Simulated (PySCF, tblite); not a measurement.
# C₃H₇AlBr₂O: geometry, infrared bands and NMR shifts

What infrared bands and NMR shifts should C₃H₇AlBr₂O (`CC(C)[O][Al]([Br])[Br]`) show?

The runs use tblite 0.8.0 and PySCF 2.14.0, with density-fitted response routines of our own; the level of theory stands in each step. All values are computed, except where a source is named. Atoms are numbered from 0 throughout.

## (1) Starting geometry

14 atoms, charge 0, multiplicity 1; geometry from: force field or distance geometry start.

Bonds of the start (Å): C0–C1 1.52, C1–C2 1.50, C1–O3 1.37, O3–Al4 1.82, Al4–Br5 2.38, Al4–Br6 2.39, C0–H7 1.09, C0–H8 1.11, C0–H9 1.10, C1–H10 1.10, C2–H11 1.12, C2–H12 1.12, C2–H13 1.11.

## (2) Geometry optimisation with GFN2-xTB

The job: settings as JSON, then the geometry in Å.

```
{"job": {"kind": "relax", "xc": "GFN2-xTB", "basis": "xTB"}, "charge": 0, "multiplicity": 1}
C     -1.027800    -1.306300    -0.182100
C     -0.241900    -0.048100    -0.491400
C     -1.174400     1.100700    -0.732100
O      0.486800     0.237700     0.637300
Al     2.293700     0.264200     0.390000
Br     3.615100    -1.707600     0.248000
Br     3.394500     2.249000     1.151400
H     -2.042800    -1.016800     0.103500
H     -0.980600    -1.976200    -1.060000
H     -0.523400    -1.802100     0.663800
H      0.347300    -0.224800    -1.403300
H     -1.310000     1.638200     0.238200
H     -2.150600     0.755000    -1.148900
H     -0.686600     1.836600    -1.411500
```

Launch:

```console
OMP_NUM_THREADS=1 python probes_run.py task.json out
```

The driver reads the jobs from task.json and runs them one after another.

Log:

```text
step      E/eV     max force
  0    -638.10076    4.420
  1    -638.51651    2.616
  2    -638.84559    2.020
  3    -638.97976    1.537
  4    -639.10432    1.069
  5    -639.13310    0.681
  6    -639.19150    0.714
  7    -639.22299    0.706
  8    -639.24326    0.454
  9    -639.25379    0.354
 10    -639.26918    0.402
 11    -639.28155    0.579
 12    -639.30073    0.635
 13    -639.32206    0.531
 14    -639.35196    0.528
 15    -639.39391    0.586
 16    -639.44147    0.619
 17    -639.47124    0.539
 18    -639.48701    0.328
 19    -639.49809    0.352
 20    -639.50859    0.410
 21    -639.52054    0.406
 22    -639.52817    0.293
 23    -639.53599    0.199
 24    -639.54252    0.176
 25    -639.54722    0.170
 26    -639.55105    0.172
 27    -639.55473    0.163
 28    -639.55810    0.153
 29    -639.56100    0.151
 30    -639.56334    0.108
 31    -639.56525    0.102
 32    -639.56683    0.096
 33    -639.56824    0.093
 34    -639.56964    0.116
 35    -639.57100    0.105
 36    -639.57210    0.096
 37    -639.57287    0.068
 38    -639.57350    0.068
 39    -639.57422    0.075
 40    -639.57505    0.102
 41    -639.57581    0.090
 42    -639.57638    0.067
 43    -639.57687    0.059
 44    -639.57745    0.088
 45    -639.57824    0.099
 46    -639.57923    0.088
 47    -639.58030    0.091
 48    -639.58147    0.115
 49    -639.58286    0.140
 50    -639.58456    0.138
 51    -639.58651    0.105
 52    -639.58856    0.122
 53    -639.59070    0.116
 54    -639.59294    0.152
 55    -639.59526    0.155
 56    -639.59650    0.222
 57    -639.59945    0.113
 58    -639.60179    0.132
 59    -639.60624    0.167
 60    -639.60899    0.147
 61    -639.61281    0.224
 62    -639.61602    0.281
 63    -639.62049    0.210
 64    -639.62638    0.194
 65    -639.63532    0.231
 66    -639.64065    0.182
 67    -639.64329    0.365
 68    -639.64886    0.205
 69    -639.65211    0.153
 70    -639.65565    0.145
 71    -639.65827    0.127
 72    -639.66107    0.119
 73    -639.66257    0.100
 74    -639.66360    0.090
 75    -639.66455    0.078
 76    -639.66557    0.080
 77    -639.66695    0.100
 78    -639.66816    0.110
 79    -639.66934    0.111
 80    -639.67078    0.106
 81    -639.67258    0.118
 82    -639.67472    0.159
 83    -639.67680    0.139
 84    -639.67962    0.167
 85    -639.68296    0.118
 86    -639.68551    0.115
 87    -639.68758    0.117
 88    -639.68962    0.101
 89    -639.69127    0.080
 90    -639.69230    0.058
 91    -639.69271    0.034
 92    -639.69288    0.036
 93    -639.69299    0.031
 94    -639.69312    0.028
 95    -639.69329    0.031
 96    -639.69341    0.031
 97    -639.69350    0.021
 98    -639.69357    0.021
 99    -639.69362    0.020
100    -639.69368    0.018
101    -639.69374    0.016
102    -639.69382    0.019
103    -639.69388    0.018
104    -639.69392    0.009
```

Step by step: (not every step is listed)

```csv
step,energy from step 0 (eV),largest force (eV/Å)
0,0.0000,4.4198
1,-0.4158,2.6160
2,-0.7448,2.0199
3,-0.8790,1.5372
4,-1.0036,1.0695
5,-1.0323,0.6811
6,-1.0907,0.7140
7,-1.1222,0.7056
8,-1.1425,0.4541
17,-1.3705,0.5395
26,-1.4503,0.1720
35,-1.4702,0.1047
44,-1.4767,0.0881
53,-1.4899,0.1163
62,-1.5153,0.2806
71,-1.5575,0.1271
80,-1.5700,0.1058
89,-1.5905,0.0802
98,-1.5928,0.0212
99,-1.5929,0.0203
100,-1.5929,0.0185
101,-1.5930,0.0158
102,-1.5931,0.0193
103,-1.5931,0.0181
104,-1.5932,0.0090
```

Close pairs (by a distance rule), those that changed most:

```csv
bond,before (Å),after (Å),change (Å)
O3–Al4,1.824,1.631,-0.193
Al4–Br6,2.394,2.247,-0.147
Al4–Br5,2.378,2.244,-0.134
C1–O3,1.374,1.405,+0.032
C2–H12,1.116,1.086,-0.030
C2–H11,1.117,1.089,-0.029
C2–H13,1.114,1.088,-0.026
C1–C2,1.499,1.524,+0.025
```

The end geometry stands in the next job.

## (3) Vibrational analysis with GFN2-xTB

The job: settings as JSON, then the geometry in Å.

```
{"job": {"kind": "ir", "xc": "GFN2-xTB", "basis": "xTB"}, "charge": 0, "multiplicity": 1}
C     -1.041293    -1.315551    -0.129942
C     -0.286086    -0.188965    -0.824986
C     -1.053255     1.126579    -0.758098
O      0.973277    -0.028767    -0.222402
Al     2.342858     0.291429     0.603067
Br     3.827405    -1.363112     0.911432
Br     2.731214     2.359569     1.390347
H     -1.207318    -1.058346     0.914757
H     -2.001114    -1.474071    -0.612864
H     -0.464489    -2.236560    -0.175842
H     -0.109458    -0.459430    -1.874853
H     -1.234431     1.395037     0.281288
H     -2.004757     1.031775    -1.273703
H     -0.473229     1.919939    -1.225419
```

Log:

```text
mode    cm-1     km/mol
  1       5.0      0.01
  2      43.0      0.32
  3      74.6      7.72
  4      87.7      6.65
  5     121.3     13.82
  6     192.1      0.52
  7     201.3     28.30
  8     234.0      1.23
  9     272.6      9.04
 10     362.1      4.67
 11     430.5      9.62
 12     490.3      4.47
 13     554.8     63.24
 14     683.0     29.42
 15     917.5      3.04
 16     943.2      1.42
 17     968.8      0.19
 18    1072.4     17.44
 19    1145.1      6.86
 20    1168.4      9.31
 21    1225.1    397.99
 22    1311.2      6.49
 23    1312.4      8.68
 24    1395.8     10.68
 25    1408.0     10.89
 26    1472.7      2.17
 27    1481.8      7.98
 28    1482.4      1.03
 29    1494.3      6.39
 30    2890.7     43.98
 31    3022.6      1.19
 32    3027.9     52.79
 33    3031.4     22.59
 34    3037.1     20.98
 35    3046.3      5.14
 36    3052.0     54.10
```

Which atoms move in the most intense modes:

```csv
cm⁻¹,km/mol,atoms
201,28.3,Al4 61 %
555,63.2,Al4 82 %
683,29.4,"Al4 40 %, C1 32 %"
1225,398.0,"O3 48 %, C1 37 %"
2891,44.0,H10 93 %
3028,52.8,"H7 47 %, H11 44 %"
3031,22.6,H13 86 %
3052,54.1,"H8 67 %, H12 26 %"
```

## (4) Nuclear shieldings: PBE0/pcSseg-1

The job, as its differences from that of step 3:

```diff
@@ -1,2 +1,2 @@
-{"job": {"kind": "ir", "xc": "GFN2-xTB", "basis": "xTB"}, "charge": 0, "multiplicity": 1}
+{"job": {"kind": "nmr", "xc": "PBE0", "basis": "pcSseg-1"}, "charge": 0, "multiplicity": 1}
 C     -1.041293    -1.315551    -0.129942
```

Method: GIAO PBE0/pcSseg-1 NMR shielding, non-relativistic, gas phase.

Log:

```text
coarse grid: 59040 points
cycle   1  E = -5583.0385549004  dE = -1.728e+00  |g| = 1.229e+00  |ddm| = 3.454e+00
cycle   2  E = -5582.7845928284  dE =  2.540e-01  |g| = 1.460e+00  |ddm| = 1.485e+00
cycle   3  E = -5583.1399058527  dE = -3.553e-01  |g| = 4.640e-01  |ddm| = 1.268e+00
cycle   4  E = -5583.1769743633  dE = -3.707e-02  |g| = 7.269e-02  |ddm| = 3.175e-01
cycle   5  E = -5583.1779721880  dE = -9.978e-04  |g| = 2.981e-02  |ddm| = 8.218e-02
cycle   6  E = -5583.1781879135  dE = -2.157e-04  |g| = 4.952e-03  |ddm| = 2.737e-02
cycle   7  E = -5583.1781906778  dE = -2.764e-06  |g| = 1.518e-03  |ddm| = 5.510e-03
final grid: 120480 points
cycle   8  E = -5583.1781844312  dE =  1.066e-07  |g| = 1.905e-03  |ddm| = 3.395e-03
cycle   9  E = -5583.1781840835  dE =  3.477e-07  |g| = 2.336e-03  |ddm| = 3.630e-03
cycle  10  E = -5583.1781850676  dE = -9.842e-07  |g| = 1.857e-04  |ddm| = 1.962e-03
cycle  11  E = -5583.1781850734  dE = -5.719e-09  |g| = 2.352e-05  |ddm| = 1.285e-04
cycle  12  E = -5583.1781850735  dE = -1.064e-10  |g| = 7.581e-06  |ddm| = 2.705e-05
converged SCF energy = -5583.1781850735

GIAO shielding tensors (ppm)
atom      isotropic    diamagn.    paramagn.     s11        s22        s33       span
  0 C      157.722     248.815     -91.093    138.290    148.980    185.896     47.606
  1 C      113.485     240.430    -126.946     83.016     99.016    158.422     75.407
  2 C      157.671     248.928     -91.257    138.622    149.550    184.840     46.218
  3 O      226.634     401.266    -174.632    194.828    225.872    259.203     64.375
  4 Al     450.077     795.885    -345.808    390.125    464.720    495.385    105.261
  5 Br    2681.123    3124.545    -443.422   2505.982   2525.159   3012.228    506.246
  6 Br    2669.524    3124.899    -455.375   2488.767   2513.988   3005.818    517.051
  7 H       30.624      31.172      -0.548     28.258     29.483     34.132      5.875
  8 H       30.626      29.766       0.861     26.162     28.022     37.695     11.533
  9 H       29.960      30.105      -0.144     25.706     28.941     35.235      9.529
 10 H       27.108      29.620      -2.512     23.254     26.131     31.938      8.684
 11 H       30.466      31.263      -0.797     27.953     29.782     33.664      5.712
 12 H       30.605      29.761       0.844     26.095     28.058     37.663     11.568
 13 H       30.007      30.186      -0.179     25.950     29.146     34.925      8.976
```

It took 40 s on 1 thread of Arm Neoverse V2, shared host; peak memory 1.1 GiB.

Shifts follow as δ = σ(reference) − σ, with reference shieldings (ppm) from runs at the same level and on the same kind of geometry: 1H TMS 31.72, 13C TMS 186.9, 17O H2O 336.1, 27Al AlH4- 490.0, 79Br HBr 2622. The references are single molecules in the gas phase, so shifts against H2O, NH3, PH3, H3PO4 or CFCl3 are not on the usual liquid scales and can be off by tens of ppm. Shifts against hydride references such as AlH4− lie on their own scale. Atoms listed in one row are averaged.

```csv
atoms,environment,σ (ppm),δ (ppm)
C1,sp3 CH bonded to O,113.5,73.4
"C0, C2",methyl carbon,157.7,29.2
H10,hydrogen on an sp3 CH bonded to O,27.11,4.61
"H7, H8, H9, H11, H12, H13",hydrogen on a methyl carbon,30.38,1.34
O3,"oxygen bonded to C, Al",226.6,109.4
Al4,"aluminium bonded to 2 Br, O",450.1,39.9
"Br5, Br6",bromine bonded to Al,2675,-53
```

Charges from the same density, by scheme (e):

```csv
atoms,Mulliken,IAO,Hirshfeld,ESP fit
"C0, C2",-0.25,-0.43,-0.12,-0.45
C1,0.05,0.13,0.06,0.47
O3,-0.74,-0.66,-0.29,-0.40
Al4,1.11,0.95,0.51,0.59
"Br5, Br6",-0.36,-0.28,-0.17,-0.21
```

Mayer bond orders: C0–C1 1.04, C1–C2 1.04, C1–O3 0.80, O3–Al4 0.99, Al4–Br5 0.98, Al4–Br6 0.97.

## (5) Outcome

| quantity | value |
| --- | --- |
| strongest single infrared mode (GFN2-xTB) | 1225 cm⁻¹, 398 km/mol |
| zero-point energy (GFN2-xTB) | 62.4 kcal/mol |
| 13C shifts against TMS (PBE0/pcSseg-1, means over atoms taken as alike) | 73.4, 29.2 ppm |
| 1H shifts against TMS (PBE0/pcSseg-1, means over atoms taken as alike) | 4.61, 1.34 ppm |
| 17O shifts against H2O (PBE0/pcSseg-1) | 109.4 ppm |
| 27Al shifts against AlH4- (PBE0/pcSseg-1) | 39.9 ppm |
| 79Br shifts against HBr (PBE0/pcSseg-1, means over atoms taken as alike) | -53 ppm |

In words: Relaxing lowered the energy by 1.593 eV in 104 steps; the close pair that moved most is O3–Al4, from 1.824 to 1.631 Å. No mode is imaginary among the 36: a minimum at this level. The strongest single mode, at 1225 cm⁻¹, moves mainly O3 and C1. GFN2-xTB is a fitted tight-binding method: band positions and strengths are rough. Its intensities can rank the bands wrongly. C1 (sp3 CH bonded to O) lies farthest downfield among carbon, at 73.4 ppm; pulled downfield by the heteroatom. The most deshielded hydrogen is H10 (hydrogen on an sp3 CH bonded to O), at 4.61 ppm: its carbon carries O, hence the downfield position. At PBE0/pcSseg-1: The widest tensor belongs to Br5, Br6: span 512 ppm, with a paramagnetic part of -449 ppm. Spin-orbit coupling is left out, which matters for shieldings and couplings at and beside the heavy atoms.
